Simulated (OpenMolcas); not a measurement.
**MP2/ANO-L-MB run of C8H16 (trans-1-ethyl-2-methylcyclopentane)**

What is the energy change on altering one bond length of C8H16 (trans-1-ethyl-2-methylcyclopentane) at MP2/ANO-L-MB? 

Program for the calculation: OpenMolcas 26.06.

## 1. The molecule

The species is C8H16 (24 atoms), meant as a singlet with charge 0. SMILES: `CC[C@@H]1CCC[C@H]1C`. The shape is that of a GFN2-xTB optimisation. This is one conformer, not always the lowest.

Some bond lengths: C1–C2 1.525 Å, C2–C3 1.526 Å, C3–C4 1.536 Å, C4–C5 1.540 Å, C5–C6 1.533 Å, C3–C7 1.536 Å, C6–C7 1.530 Å, C7–C8 1.522 Å, C1–H9 1.087 Å, C1–H10 1.088 Å, C1–H11 1.088 Å, C2–H12 1.093 Å, C2–H13 1.092 Å, C3–H14 1.095 Å, C4–H15 1.089 Å, C4–H16 1.091 Å. Some angles: C1–C2–C3 112.5°, C2–C3–C4 113.4°, C2–C3–C7 113.7°, C4–C3–C7 103.6°, C3–C4–C5 106.3°, C4–C5–C6 105.9°, C5–C6–C7 104.9°, C3–C7–C6 102.6°, C3–C7–C8 114.2°, C6–C7–C8 112.8°.

## 2. The energy at MP2/ANO-L-MB

input.xyz

```xyz
24

C     -2.203860    -1.819090    -0.174250
C     -0.700830    -1.586470    -0.069720
C     -0.348710    -0.112780     0.114140
C     -0.718930     0.758100    -1.095680
C      0.293120     1.918460    -1.119940
C      1.270130     1.647090     0.029980
C      1.154360     0.145500     0.297440
C      1.694940    -0.253780     1.662640
H     -2.612010    -1.324230    -1.051820
H     -2.710650    -1.429370     0.705880
H     -2.419330    -2.882550    -0.250300
H     -0.210420    -1.964700    -0.970290
H     -0.314620    -2.153230     0.780350
H     -0.869830     0.263110     1.001300
H     -1.743830     1.120040    -1.028910
H     -0.634110     0.166810    -2.008700
H      0.823270     1.939480    -2.072610
H     -0.198640     2.883120    -0.997430
H      0.961560     2.192890     0.924150
H      2.288860     1.947600    -0.213690
H      1.700470    -0.401230    -0.478800
H      1.131200     0.236680     2.453950
H      1.628730    -1.329190     1.807890
H      2.739130     0.037740     1.754450
```

job.input

```
* C8H16 MP2

&GATEWAY
  Coord=input.xyz
  Basis=ANO-L-MB
  Group=NoSym

&SEWARD

&SCF
  PrOrbitals=0

&MBPT2
  Frozen=8
```

Command:

```console
$ export MOLCAS_MEM=1860
$ pymolcas job.input > job.log
```

The program printed:

```text
--- Start Module: gateway ---
[...]
--- Stop Module: gateway /rc=_RC_ALL_IS_WELL_ ---
[...]
      Basis functions           56
[...]
--- Start Module: scf ---
[...]
       Convergence after   8 Iterations
[...]
::    Total SCF energy                               -311.6838232417
[...]
      Total spin, S                                     0.0000000000
[...]
      Total electronic charge=   64.000000
      Total            charge=   -0.000000
[...]
      Dipole Moment (debye):
      Origin of the operator (angstrom)=    0.0432    0.0683   -0.0348
                   X=  5.5403E-02               Y= -3.4499E-02               Z=  4.1761E-03           Total=  6.5399E-02
      Quadrupole Moment (debye*angstrom):
[...]
--- Stop Module: scf /rc=_RC_ALL_IS_WELL_ ---
--- Start Module: mbpt2 ---
[...]
WARNING!
Default frozen orbitals as non valence orbitals is overwritten by user input.
Default values:   8
[...]
       Reference weight ( Cref**2 )         =        0.86630
::    Total MBPT2 energy                             -312.0618590951
[...]
      Total MBPT2 calculations                           0.08      0.10
--- Stop Module: mbpt2 /rc=_RC_ALL_IS_WELL_ ---
[...]
```

Run time: 15 s. Hardware: 1 thread of AMD EPYC 9R45 (Zen 5), shared host; peak memory 0.39 GiB.

## 3. The distorted shape at the same level

input.xyz

```xyz
24

C     -1.795721    -2.313936     0.703296
C     -0.292691    -2.081316     0.807826
C      0.059429    -0.607626     0.991686
C     -0.310791     0.263254    -0.218134
C      0.701259     1.423614    -0.242394
C      1.678269     1.152244     0.907526
C      1.562499    -0.349346     1.174986
C      2.103079    -0.748626     2.540186
H     -2.612010    -1.324230    -1.051820
H     -2.302511    -1.924216     1.583426
H     -2.011191    -3.377396     0.627246
H      0.197719    -2.459546    -0.092744
H      0.093519    -2.648076     1.657896
H     -0.461691    -0.231736     1.878846
H     -1.335691     0.625194    -0.151364
H     -0.225971    -0.328036    -1.131154
H      1.231409     1.444634    -1.195064
H      0.209499     2.388274    -0.119884
H      1.369699     1.698044     1.801696
H      2.696999     1.452754     0.663856
H      2.108609    -0.896076     0.398746
H      1.539339    -0.258166     3.331496
H      2.036869    -1.824036     2.685436
H      3.147269    -0.457106     2.631996
```

job.input

```
* C8H16 MP2
>>> EXPORT MOLCAS_PRINT=2

&GATEWAY
  COORD=input.xyz
  BASIS=ANO-L-MB
  GROUP=NoSym

&SEWARD

&SCF
  PRORBITALS=0

&MBPT2
  FROZEN=8
```

Command:

```console
$ export MOLCAS_MEM=1860
$ pymolcas job.input > job.log
```

The program printed:

```text
--- Start Module: gateway ---
[...]
--- Stop Module: gateway /rc=_RC_ALL_IS_WELL_ ---
[...]
      Basis functions           56
[...]
--- Start Module: scf ---
[...]
       Convergence after  10 Iterations
[...]
::    Total SCF energy                               -311.4957967098
[...]
      Total spin, S                                     0.0000000000
[...]
      Total electronic charge=   64.000000
      Total            charge=   -0.000000
[...]
      Dipole Moment (debye):
      Origin of the operator (angstrom)=    0.4476   -0.4221    0.8348
                   X= -1.6796E-01               Y=  1.3624E-01               Z= -4.0143E-01           Total=  4.5598E-01
      Quadrupole Moment (debye*angstrom):
[...]
--- Stop Module: scf /rc=_RC_ALL_IS_WELL_ ---
--- Start Module: mbpt2 ---
[...]
WARNING!
Default frozen orbitals as non valence orbitals is overwritten by user input.
Default values:   8
[...]
       Reference weight ( Cref**2 )         =        0.82950
::    Total MBPT2 energy                             -311.9153233703
[...]
      Total MBPT2 calculations                           0.08      0.10
--- Stop Module: mbpt2 /rc=_RC_ALL_IS_WELL_ ---
[...]
```

Wall time 15 s (1 thread of AMD EPYC 9R45 (Zen 5), shared host); peak memory 0.39 GiB.

## 4. Summary of results

At MP2/ANO-L-MB, 8 core orbitals frozen:

| quantity | value |
| --- | --- |
| first shape: total energy | -312.06186 Eh |
| first shape: dipole moment (mean-field density) | 0.07 D |
| first shape: HOMO energy (Hartree–Fock orbitals) | -14.15 eV |
| first shape: LUMO energy (Hartree–Fock orbitals) | 9.48 eV |
| first shape: HOMO–LUMO gap (Hartree–Fock orbitals) | 23.63 eV |
| first shape: correlation energy (8 core orbitals frozen) | -378.0 mEh |
| distorted shape: total energy | -311.91532 Eh |
| distorted shape: dipole moment (mean-field density) | 0.46 D |
| distorted shape: HOMO energy (Hartree–Fock orbitals) | -10.27 eV |
| distorted shape: LUMO energy (Hartree–Fock orbitals) | 1.18 eV |
| distorted shape: HOMO–LUMO gap (Hartree–Fock orbitals) | 11.45 eV |
| distorted shape: correlation energy (8 core orbitals frozen) | -419.5 mEh |
| energy change with the C1–H9 bond stretched from 1.087 to 2.174 Å | 3.987 eV |

With the C1–H9 bond stretched from 1.087 to 2.174 Å the energy rises by 3.99 eV (385 kJ/mol). The first shape isn't relaxed at this level, so the change isn't measured from a minimum. A restricted reference can't describe the breaking bond well at this length. The minimal basis adds a large error of its own. Mulliken charges (distorted shape) of the mean-field density run from -0.67 on C8 to +0.22 on H24; they depend strongly on the basis.
